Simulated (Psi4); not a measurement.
**GaHClO (SMILES [O][GaH][Cl]) at UOMP2/def2-SVPD (density fitting for correlation)**

Aim: the vertical electron affinity of GaHClO at UOMP2/def2-SVPD (density fitting for correlation), from 2 runs. 

The calculation is run with Psi4 1.11.

1 further run of the same task is left out (it didn't finish).

### Step 1. Starting point

The species is GaHClO (4 atoms), meant as a doublet with charge 0. As SMILES, `[O][GaH][Cl]`. The shape is that of a PBE0-D4/def2-TZVP optimisation.

Bond lengths: O1–Ga2 1.796 Å, Ga2–Cl3 2.128 Å, Ga2–H4 1.543 Å. Angles: O1–Ga2–Cl3 112.7°, O1–Ga2–H4 122.7°, Cl3–Ga2–H4 124.6°.

### Step 2. A single-point energy at UOMP2/def2-SVPD (density fitting for correlation)

clgaho.py

```python
import psi4

psi4.set_memory('2200 MB')
psi4.set_num_threads(1)
psi4.core.set_output_file('psi4.out', False)

molecule = psi4.geometry("""
0 2
O
Ga 1 1.796336
Cl 2 2.127988 1 112.71711
H 2 1.542936 1 122.68972 3 179.95921
units angstrom
symmetry c1
""")

psi4.set_options({
    'reference': 'uhf',
    'puream': True,
    'e_convergence': 1e-09,
    'd_convergence': 1e-08,
    'scf_type': 'pk',
    'num_frozen_docc': 15,
    'maxiter': 100,
})

energy_value = psi4.energy("omp2/def2-SVPD")
print('E =', round(energy_value, 9))
```

Launch:

```bash
$ python clgaho.py
```

psi4.out, shortened:

```text
[...]
  Running in c1 symmetry.
[...]
  Nuclear repulsion =  240.936490347664119
[...]
  Multiplicity = 2
[...]
  Nalpha       = 29
  Nbeta        = 28
[...]
    Number of basis functions: 96
[...]
   @UHF iter   1: -2456.05652328468932   -3.03174e+00   2.44247e-02 DIIS/ADIIS
[...]
   @UHF iter  27: -2457.78223707650386   -4.18368e-11   4.56597e-09 DIIS
[...]
   @S^2 Observed:                7.595929550E-01
[...]
    Orbital Energies [Eh]
    ---------------------
    Alpha Occupied:
       1A   -378.849846     2A   -104.803669     3A    -48.216766
       4A    -42.559378     5A    -42.556356     6A    -42.555298
       7A    -20.621089     8A    -10.564976     9A     -8.039567
      10A     -8.037233    11A     -8.037054    12A     -6.459156
      13A     -4.557830    14A     -4.553899    15A     -4.551291
      16A     -1.345812    17A     -1.272553    18A     -1.267744
      19A     -1.263985    20A     -1.263859    21A     -1.237155
      22A     -1.081816    23A     -0.649378    24A     -0.639978
      25A     -0.551923    26A     -0.547317    27A     -0.501914
      28A     -0.477567    29A     -0.466366
    Alpha Virtual:
[...]
  @UHF Final Energy: -2457.78223707650386
   => Energetics <=
    Nuclear Repulsion Energy =            240.9364903476641189
    One-Electron Energy =               -3903.3437867378515875
    Two-Electron Energy =                1204.6250593136835505
    Total Energy =                      -2457.7822370765043161
  UHF NO Occupations:
  HONO-2 :   27  A 1.9984426
  HONO-1 :   28  A 1.9979474
[...]
 Multipole Moments:
 ------------------------------------------------------------------------------------
     Multipole            Electronic (a.u.)      Nuclear  (a.u.)        Total (a.u.)
 ------------------------------------------------------------------------------------
 L = 1.  Multiply by 2.5417464519 to convert [e a0] to [Debye]
 Dipole X            :         -0.0013793            0.0009169           -0.0004625
 Dipole Y            :          1.3182756           -0.6152189            0.7030568
 Dipole Z            :          0.5079624            0.0658202            0.5737827
 Magnitude           :                                                    0.9074776
[...]
	Warning: cc_lambda option is changed to TRUE
	For this residual convergence, default PCG convergence is:     1.00e-07
[...]
	DF-SCS-MP2 Total Energy (a.u.)     : -2458.26052258224126
	DF-SOS-MP2 Total Energy (a.u.)     : -2458.24791391850158
[...]
	DF-SCS-OMP2 Total Energy (a.u.)    : -2458.26841377582105
	DF-SOS-OMP2 Total Energy (a.u.)    : -2458.21715938759417
	DF-SCS(N)-OMP2 Total Energy (a.u.) : -2458.04082113757204
[...]
	DF-OMP2 Total Energy (a.u.)        : -2458.29642898223574
[...]
```

The script printed:

```text
E = -2458.296428982
```

It took 1.8 min on 1 thread of AMD EPYC 7R43 (Zen 3), shared host; peak memory 0.36 GiB.

### Step 3. The singlet anion

calc.inp

```
memory 2200 MB

molecule m {
  -1 1
  O     -1.739800    -0.117700    -0.212200
  Ga     0.030900     0.144300    -0.061200
  Cl     1.050700    -1.557300     0.708800
  H      0.713700     1.470500    -0.455700
  units angstrom
  symmetry c1
}

set reference rhf
set puream true
set e_convergence 1e-09
set d_convergence 1e-08
set scf_type pk
set num_frozen_docc 15

E, wfn = energy("omp2/def2-SVPD", return_wfn=True)
```

Launch:

```bash
$ psi4 -i calc.inp -o calc.out -n 1
```

calc.out, shortened:

```text
[...]
  Running in c1 symmetry.
[...]
  Nuclear repulsion =  240.936454910321658
[...]
  Multiplicity = 1
[...]
  Nalpha       = 29
  Nbeta        = 29
[...]
    Number of basis functions: 96
[...]
   @RHF iter   1: -2456.31800770551581   -3.29322e+00   2.41881e-02 DIIS/ADIIS
[...]
   @RHF iter  14: -2457.80353583673423   -1.36424e-11   5.56539e-09 DIIS
[...]
    Orbital Energies [Eh]
    ---------------------
    Doubly Occupied:
       1A   -378.602881     2A   -104.616513     3A    -47.970045
       4A    -42.312838     5A    -42.309753     6A    -42.308065
       7A    -20.254715     8A    -10.378970     9A     -7.853355
      10A     -7.851554    11A     -7.851296    12A     -6.212592
      13A     -4.311600    14A     -4.307967    15A     -4.302586
      16A     -1.030170    17A     -1.029044    18A     -1.021466
      19A     -1.018037    20A     -1.016154    21A     -0.901502
      22A     -0.872173    23A     -0.408968    24A     -0.322024
      25A     -0.302311    26A     -0.293414    27A     -0.199216
      28A     -0.163944    29A     -0.154944
[...]
  @RHF Final Energy: -2457.80353583673423
   => Energetics <=
    Nuclear Repulsion Energy =            240.9364549103216575
    One-Electron Energy =               -3917.1237874045514218
    Two-Electron Energy =                1218.3837966574958500
    Total Energy =                      -2457.8035358367342269
[...]
 Multipole Moments:
 ------------------------------------------------------------------------------------
     Multipole            Electronic (a.u.)      Nuclear  (a.u.)        Total (a.u.)
 ------------------------------------------------------------------------------------
 L = 1.  Multiply by 2.5417464519 to convert [e a0] to [Debye]
 Dipole X            :          2.2709081            0.1307370            2.4016451
 Dipole Y            :          0.8423402           -0.5616012            0.2807390
 Dipole Z            :          0.0083932            0.2243643            0.2327575
 Magnitude           :                                                    2.4291746
[...]
	Warning: cc_lambda option is changed to TRUE
	For this residual convergence, default PCG convergence is:     1.00e-07
[...]
	DF-MP2 Total Energy (a.u.)         : -2458.40079104091092
[...]
	DF-MP2 Total Energy (a.u.)         : -2458.42134823137758
[...]
	DF-OMP2 Total Energy (a.u.)        : -2458.42134823168590
[...]
```

Run time: 51 s. Hardware: 1 thread of AMD EPYC 7R43 (Zen 3), shared host; peak memory 0.36 GiB.

### Step 4. What came out

Level: UOMP2/def2-SVPD (density fitting for correlation), 15 core orbitals frozen.

| quantity | value |
| --- | --- |
| doublet GaHClO: total energy | -2458.29643 Eh |
| doublet GaHClO: HOMO energy (Hartree–Fock orbitals) (highest over α and β) | -12.56 eV |
| doublet GaHClO: LUMO energy (Hartree–Fock orbitals) (lowest over α and β) | 1.27 eV |
| doublet GaHClO: correlation energy (15 core orbitals frozen) | -514.2 mEh |
| doublet GaHClO: ⟨S²⟩ of the reference determinant | 0.760 |
| singlet anion: total energy | -2458.42135 Eh |
| singlet anion: HOMO energy (Hartree–Fock orbitals) | -4.22 eV |
| singlet anion: LUMO energy (Hartree–Fock orbitals) | 5.01 eV |
| singlet anion: HOMO–LUMO gap (to an unbound level, set by the basis) | 9.22 eV |
| singlet anion: correlation energy (15 core orbitals frozen) | -617.8 mEh |
| vertical electron affinity (to the singlet anion) | 3.399 eV |

At fixed nuclei the extra electron is bound by 3.40 eV (78 kcal/mol).
